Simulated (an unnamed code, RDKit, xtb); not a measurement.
# C6H6OS: which of the isomers drawn lies lowest?

Which of a sample of isomers of C6H6OS is the most stable in the gas at 298.15 K, and what are its properties? The sample is small against all isomers, and the most stable one of this formula need not be in it.

The funnel: GFN2-xTB relaxations, single points with a density functional, relaxations at PBE-D3(BJ)/def2-SVP, harmonic vibrations (at GFN2-xTB), and a last energy at a higher level. All values are calculated.

## (1) Candidates

Isomers were taken from a list of plausible structures; this is a sample, not all of them. That gives 14 candidates.

```csv
label,SMILES,spin
c101,C=C1C=C(C)OC1=S,singlet
c157,C#CCC(=C=S)OC,singlet
c256,C#C[C@]1(C=O)CCS1,singlet
c258,CC(=S)/C=C1/C=CO1,singlet
c290,Cc1coccc1=S,singlet
c534,c1cc2c(s1)COC2,singlet
c639,O=C[C@@]12C[C@@H]1CC2=S,singlet
c659,C=CSCC#CC=O,singlet
c704,C#C[C@H](C#CC)[SH]=O,singlet
c705,Cc1ccc(C=O)s1,singlet
c799,C#C[C@@H]1CSCC1=O,singlet
c840,C=COc1ccsc1,singlet
c887,C#C[C@H](C=O)SC=C,singlet
c902,C=Cc1ccoc1S,singlet
```

Candidates are built by distance geometry, with a force field where one applies, in up to four conformers (letters a to d).

## (2) First filter: tight binding

All 27 starts are relaxed the same way. One of them, c887c (taken from a list of plausible isomers, embedded by distance geometry and MMFF94), in full:

Input file start.xyz:

```xyz
14
c887c
C      1.702512     2.675402     0.550700
C      0.548882     2.339256     0.601589
C     -0.864093     1.878404     0.583360
C     -1.336321     1.470751     1.962027
C     -0.187802    -0.749815     0.029836
C     -0.239848    -2.007451    -0.528065
O     -0.622135     1.403284     3.004550
S     -1.228213     0.527997    -0.571775
H      2.683364     2.988710     0.522409
H     -1.498599     2.710736     0.309636
H     -2.428844     1.219475     2.026703
H      0.486976    -0.586288     0.813062
H     -0.878817    -2.225789    -1.376749
H      0.413911    -2.760188    -0.146145
```

On the command line:

```sh
$ xtb start.xyz --gfn 2 --opt
```

Standard output, cut to the lines that bear on the results:

```text
* xtb version 6.7.1
[...]
          :  # basis functions                  44          :
[...]
          :  # electrons                        42          :
[...]
          :  Hamiltonian                  GFN2-xTB          :
[...]
          :  net charge                          0          :
          :  unpaired electrons                  0          :
[...]
   *** convergence criteria satisfied after 13 iterations ***
[...]
   *** GEOMETRY OPTIMIZATION CONVERGED AFTER 18 ITERATIONS ***
[...]
   *** convergence criteria satisfied after 3 iterations ***
[...]
         ::                     SUMMARY                     ::
         :::::::::::::::::::::::::::::::::::::::::::::::::::::
         :: total energy             -23.075580467799 Eh    ::
         :: gradient norm              0.000809895096 Eh/a0 ::
         :: HOMO-LUMO gap              2.606082173385 eV    ::
         ::.................................................::
         :: SCC energy               -23.447623301953 Eh    ::
         :: -> isotropic ES            0.024155139141 Eh    ::
         :: -> anisotropic ES          0.000193345100 Eh    ::
         :: -> anisotropic XC          0.018789685022 Eh    ::
         :: -> dispersion             -0.011551902672 Eh    ::
         :: repulsion energy           0.372042834153 Eh    ::
         :: add. restraining           0.000000000000 Eh    ::
         :: total charge              -0.000000000000 e     ::
         :::::::::::::::::::::::::::::::::::::::::::::::::::::
[...]
        21        2.0000           -0.3785268             -10.3002 (HOMO)
        22                         -0.2827550              -7.6942 (LUMO)
[...]
     #   Z          covCN         q      C6AA      α(0)
     1   6          1.909    -0.085    33.450     9.340
     2   6          2.007    -0.011    31.314     9.037
     3   6          3.845     0.025    20.130     6.382
     4   6          2.886     0.219    23.395     7.930
     5   6          2.880     0.007    27.855     8.652
     6   6          2.888    -0.096    30.404     9.040
     7   8          0.856    -0.317    20.088     6.009
     8  16          2.161    -0.107   145.530    20.304
     9   1          0.928     0.093     1.853     2.128
    10   1          0.924     0.080     1.974     2.197
    11   1          0.922     0.025     2.657     2.549
    12   1          0.926     0.061     2.192     2.315
    13   1          0.926     0.053     2.281     2.362
    14   1          0.926     0.053     2.285     2.364
[...]
     #   Z sym  total        # sym  WBO       # sym  WBO       # sym  WBO
 ---------------------------------------------------------------------------
     1   6      3.973 --     2      2.872     9      0.968
     2   6      3.980 --     1      2.872     3      1.066
     3   6      3.980 --     2      1.066     4      0.973    10      0.935
                             8      0.897
     4   6      3.925 --     7      1.910     3      0.973    11      0.930
     5   6      3.961 --     6      1.926     8      1.058    12      0.956
     6   6      3.990 --     5      1.926    13      0.974    14      0.968
                             8      0.106
     7   8      2.112 --     4      1.910
     8  16      2.319 --     5      1.058     3      0.897     6      0.106
     9   1      0.991 --     1      0.968
    10   1      0.993 --     3      0.935
    11   1      0.999 --     4      0.930
[...]
molecular dipole:
                 x           y           z       tot (Debye)
 q only:       -0.040       0.316      -0.576
   full:        0.044       0.361      -0.474       1.518
molecular quadrupole (traceless):
[...]
          | TOTAL ENERGY              -23.075580467799 Eh   |
          | GRADIENT NORM               0.000809895096 Eh/α |
          | HOMO-LUMO GAP               2.606082173385 eV   |
           -------------------------------------------------
[...]
```

## (3) What the search left

27 of the 27 relaxations converged; 2 ended on a minimum already found. 25 distinct structures remain, the lowest 22 here:

```
label  start             SMILES after     spin  energy (kcal/mol)
c290a  drawn              Cc1coccc1=S  singlet                0.0
c534a  drawn           c1cc2c(s1)COC2  singlet                1.3
c705a  drawn            Cc1ccc(C=O)s1  singlet                5.0
c101a  drawn          C=C1C=C(C)OC1=S  singlet                6.2
c902a  drawn              C=Cc1ccoc1S  singlet               10.8
c902b  drawn              C=Cc1ccoc1S  singlet               12.7
c840b  drawn              C=COc1ccsc1  singlet               17.0
c840c  drawn              C=COc1ccsc1  singlet               17.0
c840a  drawn              C=COc1ccsc1  singlet               17.7
c799a  drawn        C#C[C@@H]1CSCC1=O  singlet               36.2
c639a  drawn  O=C[C@@]12C[C@@H]1CC2=S  singlet               37.6
c258a  drawn        CC(=S)/C=C1/C=CO1  singlet               49.5
c258b  drawn        CC(=S)/C=C1/C=CO1  singlet               53.4
c256c  drawn        C#C[C@]1(C=O)CCS1  singlet               53.7
c659a  drawn              C=CSCC#CC=O  singlet               68.1
c157c  drawn            C#CCC(=C=S)OC  singlet               71.0
c157b  drawn            C#CCC(=C=S)OC  singlet               71.0
c887c  drawn        C#C[C@H](C=O)SC=C  singlet               72.5
c157a  drawn            C#CCC(=C=S)OC  singlet               73.9
c887a  drawn        C#C[C@H](C=O)SC=C  singlet               74.6
c887b  drawn        C#C[C@H](C=O)SC=C  singlet               75.5
c887d  drawn        C#C[C@H](C=O)SC=C  singlet               75.8
```

## (4) Second filter: single points

A choice of the minima (the low ones first, few conformers of a pattern, up to a cap) and the lowest that fell apart get a single point at r2SCAN-D4/def2-SVP on the tight-binding geometry, and one at HF/STO-3G for comparison. The lowest singlets are also tried as triplets at the same geometry (label ending in t). The first, c290a:

Input file input.yaml:

```yaml
crystal:
  periodic: [false, false, false]
  atoms:
    - symbol: C
      position_ang: [-3.092154, -1.541039, 1.553738]
    - symbol: C
      position_ang: [-1.859933, -1.458339, 0.721346]
    - symbol: C
      position_ang: [-0.928142, -2.434699, 0.716386]
    - symbol: C
      position_ang: [0.413909, -1.341545, -0.796404]
    - symbol: C
      position_ang: [-0.439129, -0.303911, -0.877505]
    - symbol: C
      position_ang: [-1.650202, -0.293751, -0.111400]
    - symbol: O
      position_ang: [0.202964, -2.412512, -0.016615]
    - symbol: S
      position_ang: [-2.723110, 0.958942, -0.180229]
    - symbol: H
      position_ang: [-3.119892, -2.459228, 2.132790]
    - symbol: H
      position_ang: [-3.968973, -1.486720, 0.910253]
    - symbol: H
      position_ang: [-3.136638, -0.683053, 2.222712]
    - symbol: H
      position_ang: [-1.005952, -3.335268, 1.308268]
    - symbol: H
      position_ang: [1.341234, -1.412280, -1.345288]
    - symbol: H
      position_ang: [-0.226098, 0.534587, -1.519318]
basis:
  gaussian:
    orbitals: def2-SVP
hamiltonian:
  xc: r2scan
  dispersion: d4
scf:
  lower_state_search: "off"
```

On the command line:

```sh
$ dft run input.yaml --threads 4 --pin off --max-ram 7830MiB --events-out events.jsonl --progress --plain --runs-dir runs
```

Standard output, cut to the lines that bear on the results:

```text
Warning: RAYON_NUM_THREADS=4 ignored (pool sized by the plan → 4); use --threads N
Functional definition: r2SCAN
  name "r2SCAN"
[...]
1644 factors; their error is unknown
[...]
mean field -19186.40828976 eV, -705.0874996340 hartree, gradient 7.1e-6 eV, S^2 0.000000; 0 other end points of the search recorded, 0 dependent functions left out
reference -19186.40829956 eV, -705.0874999942 hartree; 33, 33 occupied and 113, 113 virtual orbitals, 1644 factors
Total energy: -19186.51880755 eV, -705.0915610880 hartree
Checks for a lower state left out: stability, starts, cluster_reference, orbital_swaps, neighbouring_geometries, increment
```

It took 2.6 s on 4 threads of Arm Neoverse V1, shared host; peak memory 0.2 GiB.

Relative energies in kcal/mol, each column from its lowest structure that stays in one piece:

| label | SMILES | spin | GFN2-xTB | HF/STO-3G | r2SCAN-D4/def2-SVP |
| --- | --- | --- | --- | --- | --- |
| c705a | Cc1ccc(C=O)s1 | singlet | 5.0 | 17.1 | 0.0 |
| c290a | Cc1coccc1=S | singlet | 0.0 | 36.9 | 10.0 |
| c101a | C=C1C=C(C)OC1=S | singlet | 6.2 | 33.5 | 16.6 |
| c534a | c1cc2c(s1)COC2 | singlet | 1.3 | 0.0 | 17.9 |
| c902a | C=Cc1ccoc1S | singlet | 10.8 | 33.5 | 26.3 |
| c902b | C=Cc1ccoc1S | singlet | 12.7 | 36.5 | 27.9 |
| c840b | C=COc1ccsc1 | singlet | 17.0 | 39.3 | 29.3 |
| c840c | C=COc1ccsc1 | singlet | 17.0 | 40.1 | 29.8 |
| c101at | C=C1C=C(C)OC1=S | triplet | – | – | 54.1 |
| c290at | Cc1coccc1=S | triplet | – | – | 60.9 |
| c705at | Cc1ccc(C=O)s1 | triplet | – | – | 67.5 |

Measured from c705a, GFN2-xTB misplaces c534a by 22 kcal/mol against r2SCAN-D4/def2-SVP, so minima dropped on its energies alone could hide the lowest isomer.

## (5) Third filter: density-functional geometries

4 candidates are relaxed at PBE-D3(BJ)/def2-SVP (chosen among the lowest in one piece). The first, c705a:

Input file input.yaml:

```yaml
crystal:
  periodic: [false, false, false]
  atoms:
    - symbol: C
      position_ang: [-3.890175, -1.558324, -0.238409]
    - symbol: C
      position_ang: [-2.443465, -1.417744, 0.067339]
    - symbol: C
      position_ang: [-1.392815, -2.038246, -0.554948]
    - symbol: C
      position_ang: [-0.148575, -1.683109, -0.020043]
    - symbol: C
      position_ang: [-0.246446, -0.785818, 1.018220]
    - symbol: C
      position_ang: [0.820369, -0.210100, 1.795140]
    - symbol: O
      position_ang: [0.692386, 0.573948, 2.704719]
    - symbol: S
      position_ang: [-1.907593, -0.377324, 1.334558]
    - symbol: H
      position_ang: [-4.432561, -1.919235, 0.634617]
    - symbol: H
      position_ang: [-4.034885, -2.258303, -1.057488]
    - symbol: H
      position_ang: [-4.317401, -0.595750, -0.517260]
    - symbol: H
      position_ang: [-1.517726, -2.727419, -1.371171]
    - symbol: H
      position_ang: [0.791252, -2.066365, -0.375998]
    - symbol: H
      position_ang: [1.821989, -0.563757, 1.473937]
basis:
  gaussian:
    orbitals: def2-SVP
relax:
  f_tol: 0.006
scf:
  lower_state_search: "off"
hamiltonian:
  xc: {name: PBE}
  dispersion: d3bj
```

On the command line:

```sh
$ dft run input.yaml --threads 4 --pin off --max-ram 7830MiB --events-out events.jsonl --progress --plain --runs-dir runs
```

Standard output, cut to the lines that bear on the results:

```text
Warning: RAYON_NUM_THREADS=4 ignored (pool sized by the plan → 4); use --threads N
[...]
Functional definition: PBE
  name "PBE"
[...]
1644 factors; their error is unknown
[...]
mean field -19177.47898324 eV, -704.7593536718 hartree, gradient 8.5e-6 eV, S^2 0.000000; 0 other end points of the search recorded, 0 dependent functions left out
[...]
reference -19177.47901710 eV, -704.7593549163 hartree; 33, 33 occupied and 113, 113 virtual orbitals, 1644 factors
relax step   1: F+E_penalty+E_count = -19177.88607706 eV  Δ(F+E_penalty+E_count) = +0.000e0 eV  max|allowed force component| = 1.100e0 eV/Å  Δτ_max = 0.0000 Å  (23 SCF iters, accepted)
[...]
relax step   7: F+E_penalty+E_count = -19177.99590146 eV  Δ(F+E_penalty+E_count) = -6.026e-5 eV  max|allowed force component| = 6.186e-3 eV/Å  Δτ_max = 0.0024 Å  (16 SCF iters, accepted)
[...]
Atom 5 at     0.844300    -0.194610     1.815507 Å, force    -0.000062    -0.000402    -0.000427 eV/Å
Atom 6 at     0.685796     0.601805     2.730519 Å, force    -0.000758    -0.000620    -0.000865 eV/Å
Atom 7 at    -1.893612    -0.373996     1.339915 Å, force    -0.000423     0.001548     0.001609 eV/Å
Atom 8 at    -4.481770    -1.927820     0.642418 Å, force    -0.000439     0.000444     0.000451 eV/Å
Atom 9 at    -4.066452    -2.263548    -1.069159 Å, force     0.000030    -0.000083    -0.000177 eV/Å
Atom 10 at    -4.365874    -0.581791    -0.524755 Å, force    -0.000445     0.000569     0.000781 eV/Å
Atom 11 at    -1.532950    -2.753380    -1.404177 Å, force     0.000323     0.000300     0.000586 eV/Å
Atom 12 at     0.839416    -2.081550    -0.388903 Å, force     0.000343     0.000070    -0.000095 eV/Å
Atom 13 at     1.873933    -0.547831     1.502917 Å, force     0.000414    -0.000061     0.000018 eV/Å
Dipole moment:    -0.371553    -0.486965    -0.605319 e Å
Checks for a lower state left out: stability, starts, cluster_reference, orbital_swaps, neighbouring_geometries, increment
```

It took 11 s on 4 threads of Arm Neoverse V1, shared host; peak memory 0.2 GiB.

Energy change by step (eV): 0.0000, -0.1009, -0.1096, -0.1098, -0.1098, -0.1097, -0.1098, -0.1098.

After the run. Bond lengths: C1–C2 1.497 Å, C2–C3 1.393 Å, C3–C4 1.419 Å, C4–C5 1.393 Å, C5–C6 1.459 Å, C6–O7 1.223 Å, C2–S8 1.740 Å, C5–S8 1.748 Å, C1–H9 1.110 Å, C1–H10 1.107 Å, C1–H11 1.110 Å, C3–H12 1.099 Å, C4–H13 1.099 Å, C6–H14 1.133 Å. Some angles: C1–C2–C3 127.8°, C1–C2–S8 121.0°, C3–C2–S8 111.2°, C2–C3–C4 113.1°, C3–C4–C5 112.7°, C4–C5–C6 128.6°, C4–C5–S8 111.1°, C6–C5–S8 120.3°, C5–C6–O7 125.2°, C2–S8–C5 91.8°.

## (6) Ranking at PBE-D3(BJ)/def2-SVP

| label | spin | r2SCAN-D4/def2-SVP (kcal/mol) | PBE-D3(BJ)/def2-SVP, relaxed (kcal/mol) | time |
| --- | --- | --- | --- | --- |
| c705a | singlet | 0.0 | 0.0 | 11 s |
| c290a | singlet | 10.0 | 10.1 | 9.3 s |
| c101a | singlet | 16.6 | 16.1 | 11 s |
| c534a | singlet | 17.9 | 18.1 | 9 s |

c705a: Bond lengths: C1–C2 1.497 Å, C2–C3 1.393 Å, C3–C4 1.419 Å, C4–C5 1.393 Å, C5–C6 1.459 Å, C6–O7 1.223 Å, C2–S8 1.740 Å, C5–S8 1.748 Å, C1–H9 1.110 Å, C1–H10 1.107 Å, C1–H11 1.110 Å, C3–H12 1.099 Å, C4–H13 1.099 Å, C6–H14 1.133 Å. Some angles: C1–C2–C3 127.8°, C1–C2–S8 121.0°, C3–C2–S8 111.2°, C2–C3–C4 113.1°, C3–C4–C5 112.7°, C4–C5–C6 128.6°, C4–C5–S8 111.1°, C6–C5–S8 120.3°, C5–C6–O7 125.2°, C2–S8–C5 91.8°.

c290a: Bond lengths: C1–C2 1.496 Å, C2–C3 1.369 Å, C4–C5 1.362 Å, C2–C6 1.467 Å, C5–C6 1.450 Å, C3–O7 1.359 Å, C4–O7 1.356 Å, C6–S8 1.671 Å, C1–H9 1.107 Å, C1–H10 1.110 Å, C1–H11 1.110 Å, C3–H12 1.099 Å, C4–H13 1.099 Å, C5–H14 1.099 Å. Some angles: C1–C2–C3 120.8°, C1–C2–C6 120.0°, C3–C2–C6 119.1°, C2–C3–O7 124.4°, C4–C5–C6 121.6°, C5–C4–O7 122.6°, C2–C6–C5 114.2°, C2–C6–S8 123.1°, C5–C6–S8 122.7°, C3–O7–C4 118.1°.

c101a: Bond lengths: C1–C2 1.359 Å, C2–C3 1.455 Å, C3–C4 1.360 Å, C4–C5 1.482 Å, C2–C6 1.492 Å, C4–O7 1.393 Å, C6–O7 1.378 Å, C6–S8 1.637 Å, C1–H9 1.100 Å, C1–H10 1.101 Å, C3–H11 1.095 Å, C5–H12 1.110 Å, C5–H13 1.110 Å, C5–H14 1.105 Å. Some angles: C1–C2–C3 130.5°, C1–C2–C6 124.1°, C3–C2–C6 105.3°, C2–C3–C4 107.2°, C3–C4–C5 133.2°, C3–C4–O7 111.6°, C5–C4–O7 115.1°, C2–C6–O7 106.9°, C2–C6–S8 131.0°, O7–C6–S8 122.1°.

c534a: Bond lengths: C1–C2 1.384 Å, C2–C3 1.428 Å, C3–C4 1.378 Å, C4–C5 1.499 Å, C3–C6 1.502 Å, C5–O7 1.431 Å, C6–O7 1.435 Å, C1–S8 1.745 Å, C4–S8 1.726 Å, C1–H9 1.097 Å, C2–H10 1.099 Å, C5–H11 1.117 Å, C5–H12 1.117 Å, C6–H13 1.117 Å, C6–H14 1.117 Å. Some angles: C1–C2–C3 111.3°, C2–C1–S8 112.3°, C2–C3–C4 113.3°, C2–C3–C6 138.7°, C4–C3–C6 108.1°, C3–C4–C5 110.9°, C3–C4–S8 112.1°, C5–C4–S8 137.0°, C4–C5–O7 103.8°, C3–C6–O7 105.2°.

## (7) Harmonic analysis of the finalists

The lowest few in one piece go on as finalists (c534a drops out). In this search the thermal terms come from GFN2-xTB at its own nearest minimum. The first, c705a:

Input file start.xyz:

```xyz
14
c705a
C     -3.914019    -1.553075    -0.234465
C     -2.453818    -1.418389     0.065628
C     -1.388915    -2.051545    -0.570498
C     -0.125857    -1.695131    -0.031528
C     -0.225825    -0.786685     1.019793
C      0.844300    -0.194610     1.815507
O      0.685796     0.601805     2.730519
S     -1.893612    -0.373996     1.339915
H     -4.481770    -1.927820     0.642418
H     -4.066452    -2.263548    -1.069159
H     -4.365874    -0.581791    -0.524755
H     -1.532950    -2.753380    -1.404177
H      0.839416    -2.081550    -0.388903
H      1.873933    -0.547831     1.502917
```

On the command line:

```sh
$ xtb start.xyz --gfn 2 --ohess tight
```

Standard output, cut to the lines that bear on the results:

```text
* xtb version 6.7.1
[...]
          :  # basis functions                  44          :
[...]
          :  # electrons                        42          :
[...]
          :  Hamiltonian                  GFN2-xTB          :
[...]
          :  net charge                          0          :
          :  unpaired electrons                  0          :
[...]
   *** convergence criteria satisfied after 12 iterations ***
[...]
   *** GEOMETRY OPTIMIZATION CONVERGED AFTER 8 ITERATIONS ***
[...]
   *** convergence criteria satisfied after 3 iterations ***
[...]
         ::                     SUMMARY                     ::
         :::::::::::::::::::::::::::::::::::::::::::::::::::::
         :: total energy             -23.183081835216 Eh    ::
         :: gradient norm              0.000072953503 Eh/a0 ::
         :: HOMO-LUMO gap              2.855295712406 eV    ::
         ::.................................................::
         :: SCC energy               -23.498778803845 Eh    ::
         :: -> isotropic ES            0.025624290541 Eh    ::
         :: -> anisotropic ES          0.002343624604 Eh    ::
         :: -> anisotropic XC          0.008643073289 Eh    ::
         :: -> dispersion             -0.011552911642 Eh    ::
         :: repulsion energy           0.315696968629 Eh    ::
         :: add. restraining           0.000000000000 Eh    ::
         :: total charge               0.000000000000 e     ::
         :::::::::::::::::::::::::::::::::::::::::::::::::::::
[...]
        21        2.0000           -0.4003154             -10.8931 (HOMO)
        22                         -0.2953851              -8.0378 (LUMO)
[...]
molecular dipole:
                 x           y           z       tot (Debye)
 q only:       -0.968      -0.878      -1.120
   full:       -0.714      -1.119      -1.377       4.862
molecular quadrupole (traceless):
[...]
          | TOTAL ENERGY              -23.183081835216 Eh   |
          | TOTAL ENTHALPY            -23.073216724282 Eh   |
          | TOTAL FREE ENERGY         -23.115596154509 Eh   |
          | GRADIENT NORM               0.000072910858 Eh/α |
[...]
```

## (8) Zero-point energy and free-energy terms

As xtb prints them, at 298.15 K, with its own treatment of low modes:

```
label           SMILES     spin  lowest mode (cm⁻¹)  zero-point (kcal/mol)  G − E (kcal/mol)
c705a    Cc1ccc(C=O)s1  singlet                  49                   63.2              42.3
c290a      Cc1coccc1=S  singlet                 102                   64.5              44.3
c101a  C=C1C=C(C)OC1=S  singlet                  88                   63.6              43.0
```

[end of part 1 of 2]
